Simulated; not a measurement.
# TiSn3O8: the cell at several levels of theory, part 3 of 3

The system is TiSn3O8 built on the rutile host prototype, a generated structure that needn't be the ground state.

Plane waves. The steps go on from the part before.

### 4 Relaxation with PBEsol

Start: the result of step 2.

input.yaml

```yaml
crystal:
  lattice:
    - [3.3754275663, -3.3812524747, 0.0]
    - [3.3754275663, 3.3812524747, 0.0]
    - [0.0, 0.0, 6.3608341052]
  atoms:
    - { symbol: Ti, position: [0.5, 0.5, 0.0] }
    - { symbol: Sn, position: [0.0, 0.0, 0.754694119] }
    - { symbol: O, position: [0.2030855423, 0.2030855423, 0.0] }
    - { symbol: O, position: [0.7969144577, 0.7969144577, 0.0] }
    - { symbol: O, position: [0.6896408903, 0.3103591097, 0.7616387671] }
    - { symbol: O, position: [0.3103591097, 0.6896408903, 0.7616387671] }
    - { symbol: Sn, position: [0.5, 0.5, 0.5] }
    - { symbol: Sn, position: [0.0, 0.0, 0.245305881] }
    - { symbol: O, position: [0.1937895852, 0.1937895852, 0.5] }
    - { symbol: O, position: [0.8062104148, 0.8062104148, 0.5] }
    - { symbol: O, position: [0.6896408903, 0.3103591097, 0.2383612329] }
    - { symbol: O, position: [0.3103591097, 0.6896408903, 0.2383612329] }
kpoints:
  mp_grid: { grid: [6, 6, 4] }
hamiltonian:
  xc: pbesol
scf:
  occupations: { method: fermi_dirac, width: 0.02 }
relax:
  f_tol: 0.005
  cell: {}
output:
  write_density: true
  write_potential: true
  elf: true
  volumetric_format: npy
```

The program printed:

```text
Engine: dft, x86_64-unknown-linux-gnu
Pseudopotentials: kind: paw
Pseudopotential: Ti, paw, valence charge 12, recommended cutoff 420 eV (normal), Ti.paw
Pseudopotential: Sn, paw, valence charge 14, recommended cutoff 420 eV (normal), Sn.paw
Pseudopotential: O, paw, valence charge 6, recommended cutoff 420 eV (normal), O.paw
Functional definition: PBEsol
  exchange = pbesol_x
  correlation = pbesol_c
Crystal: 12 atoms, lattice volume = 145.195 Å³
Basis set: ecut = 420 eV, 2829 PW (Γ), exchange–correlation on 64×64×90 points (8 copies of the dense FFT grid, shifted against one another)
Bands: 63, of which v1, the nominal top of the filled ones, is band 51 counted from 1 (50 counted from 0)
Symmetry: 8 space group operations
Space group: Cmmm (ITA 65), of the structure as read, at distance tolerance 5.3e-5 Å
k-points: 39 of 144
Non-local potential: Ti, projectors of the file, l = 0: 3, l = 1: 2, l = 2: 3, l = 3: 1
Non-local potential: Sn, projectors of the file, l = 0: 2, l = 1: 2, l = 2: 2, l = 3: 2
Non-local potential: O, projectors of the file, l = 0: 2, l = 1: 2, l = 2: 1
PAW form: soft (Blöchl's): semilocal exchange-correlation on the pseudo side does not see the compensation charge
PAW frozen core: Ti, regenerated for the run's functional, and the local potential with it (the file was generated under x = pbe(κ = 0.804, μ = 0.2195149727645171), c = pbe(β = 0.06672455060314922))
PAW frozen core: Sn, regenerated for the run's functional, and the local potential with it (the file was generated under x = pbe(κ = 0.804, μ = 0.2195149727645171), c = pbe(β = 0.06672455060314922))
PAW frozen core: O, regenerated for the run's functional, and the local potential with it (the file was generated under x = pbe(κ = 0.804, μ = 0.2195149727645171), c = pbe(β = 0.06672455060314922))
PAW one-centre angular grid: Ti, 590 points (default); XC on 64 Gauss nodes
PAW one-centre angular grid: Sn, 590 points (default); XC on 64 Gauss nodes
PAW one-centre angular grid: O, 110 points (default); XC on 64 Gauss nodes
Initial density: superposition of atomic densities (neutral atoms: chi_scale 0, normalization atom), corrected by the library's trained network
Initial wavefunctions: pseudopotential atomic-orbital guess
Functional: x = pbesol(κ = 0.804, μ = 0.12345679012345678), c = pbesol(β = 0.046)
SCF iter   1: F=—  HF=-24814.116045 eV  |F-HF|=—  |Δ(HF+E_count)|=         —  Δρ=1.61e-2  dr2=3.03e-1  ethr=1.77e-3  ⟨swp⟩=6.1  Hψ=9743  notcnv=0  defer=3
preconditioner: auto → Resta (q_TF=auto, 2.572 Å⁻¹)  ε∞=4.4  [insulator: Δε(μ)=1.557 eV  Ē_g=16.298 eV  σ=0.020 eV  W_gap=1.00  n_scr=36 (ndim 8)  ℏωp=29.9 eV  f_vac=0.033  D(μ)=0.00/eV (n_scr^D=0)  ε∞_Penn≈4.4]
SCF iter   2: F=—  HF=-24814.042046 eV  |F-HF|=—  |Δ(HF+E_count)|=   7.40e-2  Δρ=4.68e-3  dr2=3.37e-2  ethr=2.98e-4  ⟨swp⟩=2.1  Hψ=3936  notcnv=0  defer=236
SCF iter   3: F=—  HF=-24814.036769 eV  |F-HF|=—  |Δ(HF+E_count)|=   5.28e-3  Δρ=1.80e-3  dr2=4.44e-3  ethr=3.31e-5  ⟨swp⟩=2.7  Hψ=4493  notcnv=0  defer=236
SCF iter   4: F=—  HF=-24814.036168 eV  |F-HF|=—  |Δ(HF+E_count)|=   6.01e-4  Δρ=8.37e-4  dr2=9.56e-4  ethr=4.35e-6  ⟨swp⟩=2.5  Hψ=3601  notcnv=0  defer=236
SCF iter   5: F=—  HF=-24814.036047 eV  |F-HF|=—  |Δ(HF+E_count)|=   1.21e-4  Δρ=4.14e-4  dr2=2.07e-4  ethr=9.38e-7  ⟨swp⟩=2.0  Hψ=3131  notcnv=0  defer=236
SCF iter   6: F=—  HF=-24814.036022 eV  |F-HF|=—  |Δ(HF+E_count)|=   2.55e-5  Δρ=9.96e-5  dr2=1.28e-5  ethr=2.03e-7  ⟨swp⟩=2.0  Hψ=3134  notcnv=0  defer=236
SCF iter   7: F=—  HF=-24814.036409 eV  |F-HF|=—  |Δ(HF+E_count)|=   3.87e-4  Δρ=3.73e-5  dr2=1.72e-6  ethr=1.25e-8  ⟨swp⟩=2.0  Hψ=3308  notcnv=0  defer=236
SCF iter   8: F=—  HF=-24814.036411 eV  |F-HF|=—  |Δ(HF+E_count)|=   1.35e-6  Δρ=2.89e-5  dr2=1.08e-6  ethr=1.69e-9  ⟨swp⟩=2.0  Hψ=3448  notcnv=0  defer=236
SCF iter   9: F=-24814.036410 eV  HF=-24814.036410 eV  |F-HF|=1.12e-8  |Δ(HF+E_count)|=   1.25e-7  Δρ=4.45e-6  dr2=2.88e-8  ethr=9.80e-11  ⟨swp⟩=7.8  Hψ=16748  notcnv=0
SCF 1 converged in 9 iterations: F = -24814.036410 eV  dr2 = 2.88e-8
relax step   1: F+E_penalty+E_count = -24814.03641043 eV  Δ(F+E_penalty+E_count) = +0.000e0 eV  max|allowed force component| = 6.997e-2 eV/Å  Δτ_max = 0.0000 Å  P = -6.007 GPa  Ω = 145.195 Å³  (9 SCF iters, dr2 threshold 1.00e-7 eV, accepted)
Crystal: 12 atoms, lattice volume = 141.035 Å³
Basis set: ecut = 420 eV, 2757 PW (Γ), exchange–correlation on 64×64×90 points (8 copies of the dense FFT grid, shifted against one another)
Initial density: handed on by an earlier stage of this run
Initial wavefunctions: those handed on with the density
iter 1 solved again at ethr=3.29e-5 eV; its pass at ethr=3.10e-3 eV (dr2=3.35e-2 eV) is discarded
SCF iter   1: F=—  HF=-24814.149329 eV  |F-HF|=—  |Δ(HF+E_count)|=         —  Δρ=5.29e-3  dr2=3.32e-2  ethr=3.29e-5  ⟨swp⟩=3.6  Hψ=10613  notcnv=0
preconditioner: auto → Resta (q_TF=auto, 2.585 Å⁻¹)  ε∞=4.3  [insulator: Δε(μ)=1.840 eV  Ē_g=16.574 eV  σ=0.020 eV  W_gap=1.00  n_scr=36 (ndim 8)  ℏωp=30.3 eV  f_vac=0.015  D(μ)=0.00/eV (n_scr^D=0)  ε∞_Penn≈4.3]
SCF iter   2: F=—  HF=-24814.140897 eV  |F-HF|=—  |Δ(HF+E_count)|=   8.43e-3  Δρ=1.78e-3  dr2=5.40e-3  ethr=3.25e-5  ⟨swp⟩=2.4  Hψ=3893  notcnv=0
SCF iter   3: F=—  HF=-24814.140435 eV  |F-HF|=—  |Δ(HF+E_count)|=   4.62e-4  Δρ=9.60e-4  dr2=1.42e-3  ethr=5.29e-6  ⟨swp⟩=2.0  Hψ=4794  notcnv=0
SCF iter   4: F=—  HF=-24814.140520 eV  |F-HF|=—  |Δ(HF+E_count)|=   8.52e-5  Δρ=4.14e-4  dr2=2.78e-4  ethr=1.39e-6  ⟨swp⟩=2.9  Hψ=4642  notcnv=0
SCF iter   5: F=—  HF=-24814.140128 eV  |F-HF|=—  |Δ(HF+E_count)|=   3.92e-4  Δρ=1.49e-4  dr2=3.03e-5  ethr=2.72e-7  ⟨swp⟩=2.9  Hψ=4181  notcnv=0
SCF iter   6: F=—  HF=-24814.140132 eV  |F-HF|=—  |Δ(HF+E_count)|=   3.68e-6  Δρ=7.75e-5  dr2=7.40e-6  ethr=2.97e-8  ⟨swp⟩=2.0  Hψ=3371  notcnv=0
SCF iter   7: F=-24814.140133 eV  HF=-24814.140133 eV  |F-HF|=3.90e-7  |Δ(HF+E_count)|=   8.70e-7  Δρ=2.12e-5  dr2=5.50e-7  ethr=1.18e-9  ⟨swp⟩=9.0  Hψ=18750  notcnv=0
SCF 2 converged in 7 iterations: F = -24814.140133 eV  dr2 = 5.50e-7
relax step   2: F+E_penalty+E_count = -24814.14013336 eV  Δ(F+E_penalty+E_count) = -1.037e-1 eV  max|allowed force component| = 1.379e-1 eV/Å  Δτ_max = 0.0033 Å  P = -0.235 GPa  Ω = 141.035 Å³  energy of the carried Pulay correction = +2.219e-2 eV  (7 SCF iters, dr2 threshold 1.20e-6 eV, accepted)
Crystal: 12 atoms, lattice volume = 140.843 Å³
iter 1 solved again at ethr=4.76e-7 eV; its pass at ethr=3.10e-3 eV (dr2=4.86e-4 eV) is discarded
SCF iter   1: F=—  HF=-24814.142497 eV  |F-HF|=—  |Δ(HF+E_count)|=         —  Δρ=5.78e-4  dr2=4.83e-4  ethr=4.76e-7  ⟨swp⟩=4.0  Hψ=9336  notcnv=0
preconditioner: auto → Resta (q_TF=auto, 2.585 Å⁻¹)  ε∞=4.4  [insulator: Δε(μ)=1.817 eV  Ē_g=16.571 eV  σ=0.020 eV  W_gap=1.00  n_scr=36 (ndim 8)  ℏωp=30.3 eV  f_vac=0.020  D(μ)=0.00/eV (n_scr^D=0)  ε∞_Penn≈4.4]
SCF iter   2: F=—  HF=-24814.142314 eV  |F-HF|=—  |Δ(HF+E_count)|=   1.83e-4  Δρ=2.89e-4  dr2=6.55e-5  ethr=4.73e-7  ⟨swp⟩=2.5  Hψ=4361  notcnv=0
SCF iter   3: F=—  HF=-24814.142302 eV  |F-HF|=—  |Δ(HF+E_count)|=   1.22e-5  Δρ=1.41e-4  dr2=2.24e-5  ethr=6.43e-8  ⟨swp⟩=2.1  Hψ=4332  notcnv=0
SCF iter   4: F=—  HF=-24814.142299 eV  |F-HF|=—  |Δ(HF+E_count)|=   3.16e-6  Δρ=4.59e-5  dr2=2.71e-6  ethr=2.19e-8  ⟨swp⟩=2.0  Hψ=3232  notcnv=0
SCF iter   5: F=-24814.142298 eV  HF=-24814.142298 eV  |F-HF|=2.03e-7  |Δ(HF+E_count)|=   1.76e-7  Δρ=1.93e-5  dr2=4.43e-7  ethr=1.16e-9  ⟨swp⟩=10.2  Hψ=17119  notcnv=0
SCF 3 converged in 5 iterations: F = -24814.142298 eV  dr2 = 4.43e-7
  Residual-converged pass: ⟨swp⟩=1.0  Hψ=2613  notcnv=0  max |occ|·‖R‖ = 7.1e-9 eV (tolerance 1.0e-8 eV)  dr2=4.43e-7  dr2_onsite=3.32e-8  max |Δocc| = 0.0e0
relax step   3: F+E_penalty+E_count = -24814.14229812 eV  Δ(F+E_penalty+E_count) = -2.165e-3 eV  max|allowed force component| = 2.907e-2 eV/Å  Δτ_max = 0.0056 Å  P = +0.029 GPa  Ω = 140.843 Å³  energy of the carried Pulay correction = +2.323e-2 eV  (5 SCF iters, dr2 threshold 1.19e-6 eV, accepted)
[... 8 lines left out ...]
relax step   4: F+E_penalty+E_count = -24814.14260134 eV  Δ(F+E_penalty+E_count) = -3.032e-4 eV  max|allowed force component| = 1.370e-2 eV/Å  Δτ_max = 0.0006 Å  P = +0.030 GPa  Ω = 140.816 Å³  energy of the carried Pulay correction = +2.337e-2 eV  (4 SCF iters, dr2 threshold 1.69e-7 eV, accepted)
[... 9 lines left out ...]
relax step   5: F+E_penalty+E_count = -24814.14260751 eV  Δ(F+E_penalty+E_count) = -6.171e-6 eV  max|allowed force component| = 4.905e-3 eV/Å  Δτ_max = 0.0008 Å  P = -0.003 GPa  Ω = 140.820 Å³  energy of the carried Pulay correction = +2.335e-2 eV  (5 SCF iters, dr2 threshold 1.96e-8 eV, accepted)
[... 11 lines left out ...]
relax step   6: F+E_penalty+E_count = -24814.12242742 eV  Δ(F+E_penalty+E_count) = +2.018e-2 eV  max|allowed force component| = 4.879e-3 eV/Å  Δτ_max = 0.0000 Å  P = -0.236 GPa  Ω = 140.820 Å³  stress off target by 2.54e-1 GPa  SCF on the basis re-selected at this cell (its energy is not comparable with the rows above)  (7 SCF iters)
[... 10 lines left out ...]
relax step   7: F+E_penalty+E_count = -24814.12344333 eV  Δ(F+E_penalty+E_count) = -1.016e-3 eV  max|allowed force component| = 7.363e-4 eV/Å  Δτ_max = 0.0001 Å  P = -0.002 GPa  Ω = 140.655 Å³  energy of the carried Pulay correction = +8.900e-4 eV  (5 SCF iters, dr2 threshold 1.61e-7 eV, accepted)
iter 1 solved again at ethr=9.04e-8 eV; its pass at ethr=3.10e-3 eV (dr2=9.22e-5 eV) is discarded
SCF iter   1: F=—  HF=-24814.122114 eV  |F-HF|=—  |Δ(HF+E_count)|=         —  Δρ=1.36e-5  dr2=8.69e-8  ethr=9.04e-8  ⟨swp⟩=3.5  Hψ=17145  notcnv=0
preconditioner: auto → Resta (q_TF=auto, 2.586 Å⁻¹)  ε∞=4.4  [insulator: Δε(μ)=1.828 eV  Ē_g=16.582 eV  σ=0.020 eV  W_gap=1.00  n_scr=36 (ndim 8)  ℏωp=30.4 eV  f_vac=0.021  D(μ)=0.00/eV (n_scr^D=0)  ε∞_Penn≈4.4]
SCF iter   2: F=—  HF=-24814.122551 eV  |F-HF|=—  |Δ(HF+E_count)|=   4.37e-4  Δρ=6.88e-6  dr2=3.81e-8  ethr=8.52e-11  ⟨swp⟩=3.1  Hψ=5198  notcnv=0
SCF iter   3: F=—  HF=-24814.122551 eV  |F-HF|=—  |Δ(HF+E_count)|=   6.36e-9  Δρ=3.68e-6  dr2=8.59e-9  ethr=3.74e-11  ⟨swp⟩=2.0  Hψ=3289  notcnv=0
SCF iter   4: F=—  HF=-24814.122551 eV  |F-HF|=—  |Δ(HF+E_count)|=   8.49e-9  Δρ=1.38e-6  dr2=2.81e-9  ethr=8.43e-12  ⟨swp⟩=2.0  Hψ=4407  notcnv=0
SCF iter   5: F=—  HF=-24814.122551 eV  |F-HF|=—  |Δ(HF+E_count)|=  2.29e-10  Δρ=6.79e-7  dr2=5.80e-10  ethr=2.75e-12  ⟨swp⟩=2.5  Hψ=4320  notcnv=0
SCF iter   6: F=—  HF=-24814.122551 eV  |F-HF|=—  |Δ(HF+E_count)|=  6.91e-11  Δρ=4.25e-7  dr2=2.47e-10  ethr=1.00e-12  ⟨swp⟩=2.0  Hψ=3264  notcnv=0
SCF iter   7: F=-24814.122551 eV  HF=-24814.122551 eV  |F-HF|=2.55e-11  |Δ(HF+E_count)|=  1.46e-11  Δρ=1.52e-7  dr2=2.74e-11  ethr=1.00e-12  ⟨swp⟩=7.1  Hψ=11692  notcnv=0
SCF 8 converged in 7 iterations: F = -24814.122551 eV  dr2 = 2.74e-11
relax step   8: F+E_penalty+E_count = -24814.12255127 eV  Δ(F+E_penalty+E_count) = +8.921e-4 eV  max|allowed force component| = 7.170e-4 eV/Å  Δτ_max = 0.0000 Å  P = -0.007 GPa  Ω = 140.655 Å³  stress off target by 8.07e-3 GPa  SCF on the basis re-selected at this cell (its energy is not comparable with the rows above)  (7 SCF iters)
basis re-selected at this cell: Δ(F+E_penalty+E_count) = +8.921e-4 eV, ΔP = -0.005 GPa vs the last step (what re-selecting the basis moved, of the pressure what is left beyond the Pulay correction that the steps carried, after the strain that the cell walked since its last selection, with what the two solves' SCF thresholds leave and, on support functions, any second-order correction that the steps lacked; it is no measure of the basis error at this ecutwfc). This SCF's stress stands 8.07e-3 GPa from its target on what of the cell is left free (relax.cell.stress_tol is 5.00e-2 GPa) and its largest allowed force component is 7.17e-4 eV/Å (relax.f_tol is 5.00e-3 eV/Å): within both
SCF converged after 7 iterations
Free energy (F): -24814.122551 eV
Harris-Foulkes:  -24814.122551 eV  (|F-HF|=2.55e-11)
Internal energy: -24814.122551 eV  (E = F + TS)
E sigma→0 (E₀):  -24814.122551 eV
Fermi energy:    10.071253 eV
--- Per-component energies (eV) ---
  E_band       = -399.294682
  E_kinetic    = 2240.306154
  E_local      = -5869.691276  (includes V_loc(G=0)·N_el)
  E_nonlocal   = 308.357784
  E_hartree    = 2821.456500
  E_xc         = -1808.873281
  E_vxc        = -1152.281859  (∫ρ·V_xc dr)
  E_paw        = -14468.585584  (= ΣΔE_a)
  E_vpaw       = -1568.918274  (= ΣTr[D̂ρ^β])
  E_aug_tail   = 0.019970  (compensation charges beyond the density's cutoff)
  E_ewald      = -8038.389025
  E_core_change = 1.276207  (= ΣΔE_core)
  E_smearing   = -0.000000  (= −TS)
  E_closure    = -0.000000  (closes the sum)
  Σ components = -24814.122551   (vs F -24814.122551, Δ=0.00e0)
--- Forces (eV/Å), atoms counted from 1 ---
  atom   1  Ti     0.00000000     0.00000000     0.00000000
  atom   2  Sn     0.00000000     0.00000000    -0.00071700
  atom   3  O      0.00031514     0.00000000     0.00000000
  atom   4  O     -0.00031514    -0.00000000    -0.00000000
  atom   5  O      0.00000000    -0.00009409    -0.00011106
  atom   6  O      0.00000000     0.00009409    -0.00011106
  atom   7  Sn     0.00000000     0.00000000     0.00000000
  atom   8  Sn    -0.00000000    -0.00000000     0.00071700
  atom   9  O      0.00020317     0.00000000     0.00000000
  atom  10  O     -0.00020317    -0.00000000    -0.00000000
  atom  11  O     -0.00000000    -0.00009409     0.00011106
  atom  12  O     -0.00000000     0.00009409     0.00011106
  max |Σ_I F_I| component: 6.72e-18 eV/Å
--- Stress (GPa, compression-positive) ---
       -0.006821      -0.000000       0.000000
       -0.000000      -0.008069       0.000000
        0.000000       0.000000      -0.006654
  P = ⅓ Tr σ = -0.0072 GPa (-0.072 kbar)
--- Band table (eV; the first three rows and the last of 39) ---
  k-point 0: bands = ["-47.4258", "-23.8659", "-23.7904", "-23.7011", "-11.8843", "-11.7662", "-11.4004", "-11.2381", "-11.2072", "-10.9738", "-10.9556", "-10.9441", "-10.8844", "-10.8405", "-10.8403", "-10.7706", "-10.7582", "-10.7252", "-10.7117", "-9.6164", "-8.2143", "-7.9071", "-7.6075", "-7.5382", "-7.0422", "-6.4525", "-6.2564", "0.9474", "2.0574", "3.5690", "4.5693", "4.7353", "5.1144", "5.1287", "5.2796", "5.3560", "5.4543", "5.8893", "6.1604", "6.2171", "7.1065", "7.1410", "7.2314", "7.3108", "7.4940", "7.6210", "7.8334", "7.9150", "8.4464", "8.4647", "9.1572", "11.1874", "11.4334", "12.3859", "12.5066", "14.1888", "14.8989", "15.0982", "15.5966", "15.6074", "16.1064", "18.8638", "18.9574"]
  k-point 1: bands = ["-47.4258", "-23.8664", "-23.7905", "-23.7011", "-11.8349", "-11.6714", "-11.3924", "-11.3324", "-11.1192", "-11.1045", "-10.9636", "-10.9289", "-10.8839", "-10.8488", "-10.8242", "-10.7706", "-10.7616", "-10.7587", "-10.7420", "-9.5146", "-8.6228", "-7.6763", "-7.6458", "-7.3127", "-6.9371", "-6.4526", "-6.4504", "0.9528", "2.0247", "3.8438", "4.6001", "4.9225", "5.0121", "5.2975", "5.3149", "5.3223", "5.5451", "5.6698", "6.2113", "6.6226", "6.6367", "6.7079", "7.0159", "7.0435", "7.1242", "7.8643", "7.9365", "8.0134", "8.4575", "8.5140", "9.0336", "11.5071", "11.9506", "12.3716", "12.4755", "14.0827", "14.3991", "14.9593", "15.6217", "16.2581", "16.8492", "18.1474", "18.7360"]
  k-point 2: bands = ["-47.4258", "-23.8669", "-23.7905", "-23.7011", "-11.7728", "-11.4166", "-11.4145", "-11.4048", "-11.3844", "-11.0572", "-10.9533", "-10.8834", "-10.8683", "-10.8651", "-10.8510", "-10.7917", "-10.7753", "-10.7706", "-10.7592", "-9.2873", "-9.0426", "-7.7288", "-7.3385", "-7.1334", "-6.8570", "-6.7561", "-6.4521", "0.9641", "1.9925", "4.1109", "4.6905", "4.8187", "5.1057", "5.3701", "5.6826", "5.7258", "5.7447", "5.7726", "5.8939", "5.9177", "6.2527", "6.3144", "6.8118", "6.8390", "7.1872", "7.8324", "7.9924", "8.4744", "8.4759", "8.5205", "8.7715", "11.6553", "12.3571", "12.4473", "12.8349", "13.6547", "14.0882", "14.8446", "15.6430", "17.5215", "17.6115", "17.8624", "17.8729"]
  k-point 38: bands = ["-47.4257", "-23.8665", "-23.7919", "-23.7029", "-11.6206", "-11.4391", "-11.4268", "-11.4267", "-11.4255", "-11.3935", "-10.9363", "-10.8754", "-10.8670", "-10.8529", "-10.8508", "-10.7935", "-10.7772", "-10.7626", "-10.7600", "-8.5463", "-8.0541", "-7.8407", "-7.5312", "-7.4446", "-7.4404", "-6.9648", "-6.8532", "1.6786", "2.1366", "2.6450", "4.1748", "4.2790", "4.7067", "5.2038", "5.5104", "5.6245", "5.6993", "6.0444", "6.4180", "6.6159", "6.8025", "6.9851", "7.2496", "7.4121", "7.4464", "8.0212", "8.3116", "8.3149", "8.3185", "8.3596", "8.3960", "11.8673", "11.9611", "12.4250", "12.9785", "13.8671", "14.3702", "14.4710", "15.7294", "17.6919", "17.8283", "18.2157", "18.4208"]
--- Relaxed structure (6 steps of the walk, 6 accepted, 2 SCFs on fresh bases) ---
  F+E_penalty+E_count = -24814.12255127 eV   max|allowed force component| = 7.170e-4 eV/Å   (the final SCF, on the basis selected at the relaxed cell)
  cell:  # Å, volume = 140.6551 Å³
    - [3.336486271582302, -3.3415803459609403, -2.3193530427535898e-34]
    - [3.336486271582302, 3.3415803459609403, 7.732830936944191e-35]
    - [-1.4567479627151848e-34, 2.9089435880468853e-34, 6.3078902475474345]
  atoms:
    - { symbol: Ti, position: [0.5, 0.5, -7.102070227440546e-21] }
    - { symbol: Sn, position: [-2.843766696933752e-20, -2.576557484618202e-20, 0.7547200323885863] }
    - { symbol: O, position: [0.2035634134559013, 0.2035634134559013, -7.102070227440546e-21] }
    - { symbol: O, position: [0.7964365865440987, 0.7964365865440987, -7.102070227440546e-21] }
    - { symbol: O, position: [0.6900481800840014, 0.3099518199159986, 0.7615131171295865] }
    - { symbol: O, position: [0.3099518199159986, 0.6900481800840014, 0.7615131171295865] }
    - { symbol: Sn, position: [0.5, 0.5, 0.5] }
    - { symbol: Sn, position: [-2.8437666969337305e-20, -2.5765574846181833e-20, 0.24527996761141382] }
    - { symbol: O, position: [0.19402376425511633, 0.19402376425511633, 0.5] }
    - { symbol: O, position: [0.8059762357448836, 0.8059762357448836, 0.5] }
    - { symbol: O, position: [0.6900481800840014, 0.3099518199159986, 0.23848688287041342] }
    - { symbol: O, position: [0.3099518199159986, 0.6900481800840014, 0.23848688287041342] }
```

Wall time 15 s (1 × NVIDIA H100 80GB HBM3 with 2 threads of AMD EPYC 7R13 (Zen 3), shared host); peak host memory 1.2 GiB.

The path of the relaxation:

```csv
step,energy change (meV/atom),largest force (eV/Å),pressure (GPa),volume (Å³/atom)
1,0.0,0.0700,-6.01,12.100
2,-8.6,0.1379,-0.24,11.753
3,-8.8,0.0291,0.03,11.737
4,-8.8,0.0137,0.03,11.735
5,-8.8,0.0049,0.00,11.735
6,-7.2,0.0049,-0.24,11.735
7,-7.3,0.0007,0.00,11.721
8,-7.2,0.0007,-0.01,11.721
```

Steps 6, 8 solve the same cell on a plane-wave basis chosen anew, so the energy can jump there without a move.

The table lists every geometry solved, with passes on a fresh basis, whose energies don't compare exactly with the rows above.

```
                       before   after   change
                a (Å)   6.751   6.673  -1.15 %
                b (Å)   6.763   6.683  -1.17 %
                c (Å)   6.361   6.308  -0.83 %
     volume (Å³/atom)  12.100  11.721  -3.13 %
shortest distance (Å)   1.986   1.969  -0.86 %
          space group    Cmmm    Cmmm     same
```

### 5 All levels compared

This closing draws on all 3 parts.

```
 level  a (Å)  b (Å)  c (Å)  volume (Å³/atom)  space group  SCF geometries
   PBE  6.751  6.763  6.361            12.100         Cmmm              10
r2SCAN  6.664  6.677  6.296            11.672         Cmmm               7
PBEsol  6.673  6.683  6.308            11.721         Cmmm               8
```

In words: The first relaxation changed the volume by -4.5 % from the start. r2SCAN gives the smallest cell and PBE the largest; they differ by 3.7 % in volume, a mean of 1.2 % in length.
